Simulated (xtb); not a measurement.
**TlBr (SMILES [Br][Tl]): GFN2-xTB**

Aim: the vertical electron affinity of TlBr at GFN2-xTB, from 2 runs. 

The calculation is run with xtb 6.7.1.

3 further runs of the same task are left out: 3 set aside as unsound or not needed.

## Step 1: The system as given

The species is TlBr (2 atoms), meant as a singlet with charge 0. As SMILES, `[Br][Tl]`. Geometry: the measured bond length.

Bond lengths: Br1–Tl2 2.618 Å.

## Step 2: Energy and gradient at GFN2-xTB

The input, .CHRG:

```
0
```

The input, .UHF:

```
0
```

The input, coord:

```
$coord
      0.000000000000      0.000000000000      0.000000000000  br
      0.000000000000      0.000000000000      4.947663931960  tl
$end
```

The run is started by

```bash
xtb coord --grad --gfn 2 > out.txt
```

Standard output:

```text
* xtb version 6.7.1
[...]
          :  # basis functions                  14          :
[...]
          :  # electrons                        10          :
[...]
          :  Hamiltonian                  GFN2-xTB          :
[...]
          :  net charge                          0          :
          :  unpaired electrons                  0          :
[...]
   *** convergence criteria satisfied after 10 iterations ***
[...]
         ::                     SUMMARY                     ::
         :::::::::::::::::::::::::::::::::::::::::::::::::::::
         :: total energy              -5.751101718581 Eh    ::
         :: gradient norm              0.014093705677 Eh/a0 ::
         :: HOMO-LUMO gap              6.414815659521 eV    ::
         ::.................................................::
         :: SCC energy                -5.751244480035 Eh    ::
         :: -> isotropic ES            0.019577746285 Eh    ::
         :: -> anisotropic ES          0.005166522383 Eh    ::
         :: -> anisotropic XC         -0.010437854699 Eh    ::
         :: -> dispersion             -0.000963460037 Eh    ::
         :: repulsion energy           0.000142761455 Eh    ::
         :: add. restraining           0.000000000000 Eh    ::
         :: total charge               0.000000000000 e     ::
         :::::::::::::::::::::::::::::::::::::::::::::::::::::
[...]
         5        2.0000           -0.3672924              -9.9945 (HOMO)
         6                         -0.1315522              -3.5797 (LUMO)
[...]
     #   Z          covCN         q      C6AA      α(0)
     1  35 br       0.781    -0.463   197.818    22.676
     2  81 tl       0.781     0.463   634.153    65.908
[...]
     #   Z sym  total        # sym  WBO       # sym  WBO       # sym  WBO
 ---------------------------------------------------------------------------
     1  35 br   0.938 --     2 tl   0.938
     2  81 tl   0.938 --     1 br   0.938
 ---------------------------------------------------------------------------
[...]
molecular dipole:
                 x           y           z       tot (Debye)
 q only:        0.000       0.000       2.291
   full:       -0.000       0.000       3.243       8.243
molecular quadrupole (traceless):
[...]
          | TOTAL ENERGY               -5.751101718581 Eh   |
          | GRADIENT NORM               0.014093705677 Eh/α |
          | HOMO-LUMO GAP               6.414815659521 eV   |
           -------------------------------------------------
[...]
```

Standard error:

```text
normal termination of xtb
```

It took 0.098 s on 1 thread of AMD EPYC 7R43 (Zen 3), shared host.

## Step 3: The doublet anion, same level

The input, .CHRG:

```
-1
```

The input, .UHF:

```
1
```

The input, start.xyz:

```xyz
2

Br     0.000000     0.000000     0.000000
Tl     0.000000     0.000000     2.618191
```

The run is started by

```bash
xtb start.xyz --grad > xtb.out
```

Standard output:

```text
* xtb version 6.7.1
[...]
          :  # basis functions                  14          :
[...]
          :  # electrons                        11          :
[...]
          :  Hamiltonian                  GFN2-xTB          :
[...]
          :  net charge                         -1          :
          :  unpaired electrons                  1          :
[...]
   *** convergence criteria satisfied after 11 iterations ***
[...]
         ::                     SUMMARY                     ::
         :::::::::::::::::::::::::::::::::::::::::::::::::::::
         :: total energy              -5.830374679937 Eh    ::
         :: gradient norm              0.040180914926 Eh/a0 ::
         :: HOMO-LUMO gap              0.000000000022 eV    ::
         ::.................................................::
         :: SCC energy                -5.830517441391 Eh    ::
         :: -> isotropic ES            0.096861087115 Eh    ::
         :: -> anisotropic ES         -0.006536287666 Eh    ::
         :: -> anisotropic XC         -0.020796823380 Eh    ::
         :: -> dispersion             -0.000998232968 Eh    ::
         :: repulsion energy           0.000142761455 Eh    ::
         :: add. restraining           0.000000000000 Eh    ::
         :: total charge              -1.000000000000 e     ::
         :::::::::::::::::::::::::::::::::::::::::::::::::::::
[...]
         6        0.5000           -0.0146009              -0.3973 (HOMO)
         7        0.5000           -0.0146009              -0.3973 (LUMO)
[...]
     #   Z          covCN         q      C6AA      α(0)
     1  35 Br       0.781    -0.441   197.150    22.637
     2  81 Tl       0.781    -0.559   683.061    68.402
[...]
     #   Z sym  total        # sym  WBO       # sym  WBO       # sym  WBO
 ---------------------------------------------------------------------------
     1  35 Br   0.929 --     2 Tl   0.929
     2  81 Tl   0.929 --     1 Br   0.929
 ---------------------------------------------------------------------------
[...]
molecular dipole:
                 x           y           z       tot (Debye)
 q only:        0.000       0.000      -2.768
   full:        0.000      -0.000      -1.515       3.850
molecular quadrupole (traceless):
[...]
          | TOTAL ENERGY               -5.830374679937 Eh   |
          | GRADIENT NORM               0.040180914926 Eh/α |
          | HOMO-LUMO GAP               0.000000000022 eV   |
           -------------------------------------------------
[...]
```

Standard error:

```text
normal termination of xtb
```

Run time: 0.094 s. Hardware: 1 thread of AMD EPYC 7R43 (Zen 3), shared host.

## Step 4: Summary of results

Level: GFN2-xTB.

| quantity | value |
| --- | --- |
| singlet TlBr: total energy | -5.75110 Eh |
| singlet TlBr: dipole moment | 8.24 D |
| singlet TlBr: HOMO energy | -9.99 eV |
| singlet TlBr: LUMO energy | -3.58 eV |
| singlet TlBr: HOMO–LUMO gap | 6.41 eV |
| singlet TlBr: dispersion energy | -2.53 kJ/mol |
| singlet TlBr: largest force on an atom | 0.512 eV/Å |
| singlet TlBr: mean polarisability (D4 model) | 88.6 bohr³ |
| doublet anion: total energy | -5.83037 Eh |
| doublet anion: HOMO energy (partly filled) | -0.40 eV |
| doublet anion: LUMO energy | -0.40 eV |
| doublet anion: dispersion energy | -2.62 kJ/mol |
| doublet anion: largest force on an atom | 1.461 eV/Å |
| doublet anion: mean polarisability (D4 model) | 91.0 bohr³ |
| vertical electron affinity (to the doublet anion) | 2.157 eV |

At fixed nuclei the extra electron is bound by 2.16 eV (208 kJ/mol). The largest force (singlet TlBr) is 0.51 eV/Å: the shape isn't a stationary point for this species at this level. A minimal valence basis can't be trusted even for the sign of an electron affinity. xTB total energies overstate such differences by several eV unless an empirical shift is taken off; none is applied here.
